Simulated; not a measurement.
# C2H8CuO3P: relaxing the atoms, batch in weak fields and harmonic vibrations, part 2 of 2

The task, for C2H8CuO3P: 3 runs in a chain (relaxing the atoms, batch in weak fields and harmonic vibrations).

DFT PBE, Gaussian basis def2-tzvp. Earlier steps stand in the parts before.

## 3. Batch in weak fields

It takes final geometries of earlier steps.

input.yaml

```yaml
hamiltonian:
  xc: pbe
batch:
  members: [f0p.yaml, f0m.yaml, f1p.yaml, f1m.yaml, f2p.yaml, f2m.yaml]
output:
  forces: true
scf:
  lower_state_search: "off"
# f0m.yaml, one of 6 members:
crystal:
  periodic: [false, false, false]
  atoms:
    - { symbol: C, position_ang: [0.98360461, 0.28698155, -1.07951796] }
    - { symbol: O, position_ang: [1.98571522, -0.0848463, -0.36628167] }
    - { symbol: O, position_ang: [0.01569944, 0.99595288, -0.68185548] }
    - { symbol: C, position_ang: [0.98958727, -0.18899479, -2.51979174] }
    - { symbol: H, position_ang: [0.94526865, -1.28748872, -2.53867847] }
    - { symbol: H, position_ang: [0.13824915, 0.22299759, -3.07187838] }
    - { symbol: H, position_ang: [1.93197315, 0.10275088, -3.00366931] }
    - { symbol: Cu, position_ang: [2.2235857, 0.44581062, 1.51164936] }
    - { symbol: P, position_ang: [3.76717477, 0.11528229, 2.95198668] }
    - { symbol: H, position_ang: [3.8075318, -1.14155333, 3.61885009] }
    - { symbol: H, position_ang: [5.13877475, 0.14220427, 2.56946581] }
    - { symbol: H, position_ang: [3.91861175, 0.91819491, 4.12086293] }
    - { symbol: O, position_ang: [0.42443067, 1.41237926, 1.75170227] }
    - { symbol: H, position_ang: [0.15153948, 1.32426213, 0.72812294] }
    - { symbol: H, position_ang: [0.4528036, 2.35627674, 1.97574293] }
basis:
  gaussian:
    orbitals: def2-tzvp
    point_charges:
      - { charge: 2.500062, position_ang: [61.791637, 0.374681, 0.397781] }
      - { charge: -2.500062, position_ang: [-58.208363, 0.374681, 0.397781] }
```

The program printed, cut to the lines that bear on the results:

```text
Warning: RAYON_NUM_THREADS=8 ignored (pool sized by the plan → 8); use --threads N
[...]
Functional definition: PBE
[...]
Member 0: Total energy: -62261.46906641 eV, -2288.0667858512 hartree
Member 0: Atom 0 at     0.983605     0.286982    -1.079518 Å, force     0.030107    -0.014963     0.005369 eV/Å
Member 0: Atom 1 at     1.985715    -0.084846    -0.366282 Å, force    -0.022702     0.005598    -0.012948 eV/Å
Member 0: Atom 2 at     0.015699     0.995953    -0.681855 Å, force    -0.018973     0.009082     0.003396 eV/Å
Member 0: Atom 3 at     0.989587    -0.188995    -2.519792 Å, force     0.001342    -0.000103    -0.000649 eV/Å
Member 0: Atom 4 at     0.945269    -1.287489    -2.538678 Å, force     0.001735     0.000291    -0.000116 eV/Å
Member 0: Atom 5 at     0.138249     0.222998    -3.071878 Å, force    -0.000303     0.000912    -0.001023 eV/Å
[...]
Member 2: Atom 7 at     2.223586     0.445811     1.511649 Å, force    -0.003196     0.005513     0.002258 eV/Å
Member 2: Atom 8 at     3.767175     0.115282     2.951987 Å, force    -0.001643     0.006656    -0.001683 eV/Å
Member 2: Atom 9 at     3.807532    -1.141553     3.618850 Å, force     0.001458    -0.001441     0.001553 eV/Å
Member 2: Atom 10 at     5.138775     0.142204     2.569466 Å, force     0.000094    -0.000696     0.000157 eV/Å
Member 2: Atom 11 at     3.918612     0.918195     4.120863 Å, force    -0.000603    -0.000933    -0.000940 eV/Å
Member 2: Atom 12 at     0.424431     1.412379     1.751702 Å, force     0.003246    -0.008021    -0.005243 eV/Å
Member 2: Atom 13 at     0.151539     1.324262     0.728123 Å, force     0.000832     0.005101     0.007401 eV/Å
Member 2: Atom 14 at     0.452804     2.356277     1.975743 Å, force    -0.000362     0.003093     0.000404 eV/Å
Member 2: Dipole moment:     0.706031     0.122888     0.645044 e Å
Member 2: Checks for a lower state left out: stability, starts, cluster_reference, orbital_swaps, neighbouring_geometries, increment
```

Wall time 13 s (8 threads of Intel Xeon Platinum 8488C (Sapphire Rapids), shared host); peak memory 2.5 GiB.

## 4. Harmonic vibrations

It takes the final geometry of step 3.

input.yaml, as its differences from that of step 3:

```diff
@@ -1,10 +1 @@
-hamiltonian:
-  xc: pbe
-batch:
-  members: [f0p.yaml, f0m.yaml, f1p.yaml, f1m.yaml, f2p.yaml, f2m.yaml]
-output:
-  forces: true
-scf:
-  lower_state_search: "off"
-# f0m.yaml, one of 6 members:
 crystal:
@@ -28,6 +19,5 @@
 basis:
-  gaussian:
-    orbitals: def2-tzvp
-    point_charges:
-      - { charge: 2.500062, position_ang: [61.791637, 0.374681, 0.397781] }
-      - { charge: -2.500062, position_ang: [-58.208363, 0.374681, 0.397781] }
+  gaussian: { orbitals: def2-tzvp }
+hamiltonian:
+  xc: pbe
+phonons: {}
```

The run is started by

```
dft run input.yaml --threads 8 --pin off --max-ram 10240MiB --backend cpu --events-out ev --progress --plain --runs-dir out
```

The program printed, cut to the lines that bear on the results:

```text
Warning: RAYON_NUM_THREADS=8 ignored (pool sized by the plan → 8); use --threads N
[...]
[... 1 set-up line as earlier in the session ...]
[...]
1888 factors; their error is unknown
[...]
mean field -62261.45464342 eV, -2288.0662558158 hartree, gradient 3.4e-5 eV, S^2 0.000000; 0 other end points of the search recorded, 0 dependent functions left out
[...]
reference -62261.45470628 eV, -2288.0662581261 hartree; 44, 44 occupied and 241, 241 virtual orbitals, 1888 factors
[...]
1888 factors; their error is unknown
[...]
mean field -62261.45444872 eV, -2288.0662486609 hartree, gradient 2.6e-6 eV, S^2 0.000000; 0 other end points of the search recorded, 0 dependent functions left out
[...]
reference -62261.45451158 eV, -2288.0662509711 hartree; 44, 44 occupied and 241, 241 virtual orbitals, 1888 factors
[...]
1888 factors; their error is unknown
[...]
1888 factors; their error is unknown
mean field -62261.45463105 eV, -2288.0662553613 hartree, gradient 2.6e-6 eV, S^2 0.000000; 0 other end points of the search recorded, 0 dependent functions left out
[...]
reference -62261.45469391 eV, -2288.0662576716 hartree; 44, 44 occupied and 241, 241 virtual orbitals, 1888 factors
[...]
1888 factors; their error is unknown
mean field -62261.45454546 eV, -2288.0662522159 hartree, gradient 2.6e-6 eV, S^2 0.000000; 0 other end points of the search recorded, 0 dependent functions left out
[...]
reference -62261.45460832 eV, -2288.0662545259 hartree; 44, 44 occupied and 241, 241 virtual orbitals, 1888 factors
[...]
1888 factors; their error is unknown
mean field -62261.45454414 eV, -2288.0662521674 hartree, gradient 2.6e-6 eV, S^2 0.000000; 0 other end points of the search recorded, 0 dependent functions left out
[...]
reference -62261.45460701 eV, -2288.0662544780 hartree; 44, 44 occupied and 241, 241 virtual orbitals, 1888 factors
[...]
1888 factors; their error is unknown
[...]
```

## 5. The log goes on: pbe-vib

Output, continued, cut to the lines that bear on the results:

```text
mean field -62261.45463022 eV, -2288.0662553309 hartree, gradient 2.6e-6 eV, S^2 0.000000; 0 other end points of the search recorded, 0 dependent functions left out
[...]
reference -62261.45469308 eV, -2288.0662576410 hartree; 44, 44 occupied and 241, 241 virtual orbitals, 1888 factors
[...]
1888 factors; their error is unknown
mean field -62261.45463005 eV, -2288.0662553246 hartree, gradient 2.6e-6 eV, S^2 0.000000; 0 other end points of the search recorded, 0 dependent functions left out
[...]
reference -62261.45469292 eV, -2288.0662576350 hartree; 44, 44 occupied and 241, 241 virtual orbitals, 1888 factors
[...]
1888 factors; their error is unknown
mean field -62261.45457706 eV, -2288.0662533772 hartree, gradient 2.6e-6 eV, S^2 0.000000; 0 other end points of the search recorded, 0 dependent functions left out
[...]
1888 factors; their error is unknown
mean field -62261.45462488 eV, -2288.0662551346 hartree, gradient 2.6e-6 eV, S^2 0.000000; 0 other end points of the search recorded, 0 dependent functions left out
[...]
reference -62261.45468774 eV, -2288.0662574448 hartree; 44, 44 occupied and 241, 241 virtual orbitals, 1888 factors
[...]
1888 factors; their error is unknown
[...]
mean field -62261.45458503 eV, -2288.0662536701 hartree, gradient 2.6e-6 eV, S^2 0.000000; 0 other end points of the search recorded, 0 dependent functions left out
[...]
reference -62261.45464790 eV, -2288.0662559805 hartree; 44, 44 occupied and 241, 241 virtual orbitals, 1888 factors
[...]
1888 factors; their error is unknown
mean field -62261.45458589 eV, -2288.0662537019 hartree, gradient 2.6e-6 eV, S^2 0.000000; 0 other end points of the search recorded, 0 dependent functions left out
[...]
reference -62261.45464876 eV, -2288.0662560121 hartree; 44, 44 occupied and 241, 241 virtual orbitals, 1888 factors
[...]
1888 factors; their error is unknown
```

## 6. The log goes on: pbe-vib

Output, continued, cut to the lines that bear on the results:

```text
mean field -62261.45463654 eV, -2288.0662555632 hartree, gradient 2.6e-6 eV, S^2 0.000000; 0 other end points of the search recorded, 0 dependent functions left out
[...]
reference -62261.45469941 eV, -2288.0662578734 hartree; 44, 44 occupied and 241, 241 virtual orbitals, 1888 factors
[...]
1888 factors; their error is unknown
mean field -62261.45463638 eV, -2288.0662555572 hartree, gradient 2.6e-6 eV, S^2 0.000000; 0 other end points of the search recorded, 0 dependent functions left out
[...]
reference -62261.45469924 eV, -2288.0662578675 hartree; 44, 44 occupied and 241, 241 virtual orbitals, 1888 factors
[...]
1888 factors; their error is unknown
[...]
mean field -62261.45463223 eV, -2288.0662554047 hartree, gradient 2.6e-6 eV, S^2 0.000000; 0 other end points of the search recorded, 0 dependent functions left out
[...]
Atom 5 at     0.138249     0.222998    -3.071878 Å, force     0.000226    -0.000178     0.000200 eV/Å
Atom 6 at     1.931973     0.102751    -3.003669 Å, force    -0.000530    -0.000029     0.000432 eV/Å
Atom 7 at     2.223586     0.445811     1.511649 Å, force    -0.000027     0.000087     0.000424 eV/Å
Atom 8 at     3.767175     0.115282     2.951987 Å, force     0.000179    -0.000075    -0.000269 eV/Å
Atom 9 at     3.807532    -1.141553     3.618850 Å, force     0.000019     0.000063    -0.000081 eV/Å
Atom 10 at     5.138775     0.142204     2.569466 Å, force    -0.000263     0.000033     0.000005 eV/Å
Atom 11 at     3.918612     0.918195     4.120863 Å, force     0.000016    -0.000063    -0.000051 eV/Å
Atom 12 at     0.424431     1.412379     1.751702 Å, force     0.000099    -0.000129     0.000161 eV/Å
Atom 13 at     0.151539     1.324262     0.728123 Å, force    -0.000202     0.000123    -0.000100 eV/Å
Atom 14 at     0.452804     2.356277     1.975743 Å, force     0.000045    -0.000004    -0.000209 eV/Å
Dipole moment:     0.708079     0.108294     0.644145 e Å
[...]
```

Wall time 3.3 min (8 threads of Intel Xeon Platinum 8488C (Sapphire Rapids), shared host); peak memory 0.55 GiB.

Harmonic frequencies from the force constants, with rigid motions projected out (i: imaginary):

| mode | cm⁻¹ | IR (km/mol) |
| --- | --- | --- |
| 1 | 22 | 0.1 |
| 2 | 38 | 0.7 |
| 3 | 46 | 0.4 |
| 4 | 52 | 1.0 |
| 5 | 88 | 6.4 |
| 6 | 134 | 1.5 |
| 7 | 152 | 10.9 |
| 8 | 219 | 5.6 |
| 9 | 285 | 31.4 |
| 10 | 350 | 37.4 |
| 11 | 370 | 4.7 |
| 12 | 391 | 18.5 |
| 13 | 424 | 70.5 |
| 14 | 434 | 29.9 |
| 15 | 519 | 5.3 |
| 16 | 590 | 10.5 |
| 17 | 637 | 89.6 |
| 18 | 662 | 44.8 |
| 19 | 905 | 15.0 |
| 20 | 981 | 127.6 |
| 21 | 995 | 4.7 |
| 22 | 1025 | 4.9 |
| 23 | 1076 | 5.1 |
| 24 | 1092 | 11.9 |
| 25 | 1157 | 200.3 |
| 26 | 1319 | 14.7 |
| 27 | 1386 | 290.3 |
| 28 | 1411 | 90.9 |
| 29 | 1426 | 8.9 |
| 30 | 1508 | 429.3 |
| 31 | 1610 | 53.2 |
| 32 | 2253 | 1872.8 |
| 33 | 2343 | 58.6 |
| 34 | 2360 | 41.2 |
| 35 | 2370 | 19.3 |
| 36 | 2988 | 6.6 |
| 37 | 3053 | 7.6 |
| 38 | 3091 | 14.3 |
| 39 | 3742 | 34.1 |

## 7. Summary of results

This closing draws on all 2 parts.

```
step  energy above the lowest (eV)  charge  2S+1 typed  ⟨S²⟩  dipole (D)     time
   2                         0.000       0           1  0.00        4.63  2.9 min
   4                         0.000       0           1  0.00        4.63  3.3 min
```

```
                     quantity            value
 mean polarisability (step 3)         13.63 Å³
harmonic frequencies (step 4)  22 to 3742 cm⁻¹
   zero-point energy (step 4)         2.697 eV
```

In words: In step 4 all modes are real: a minimum.
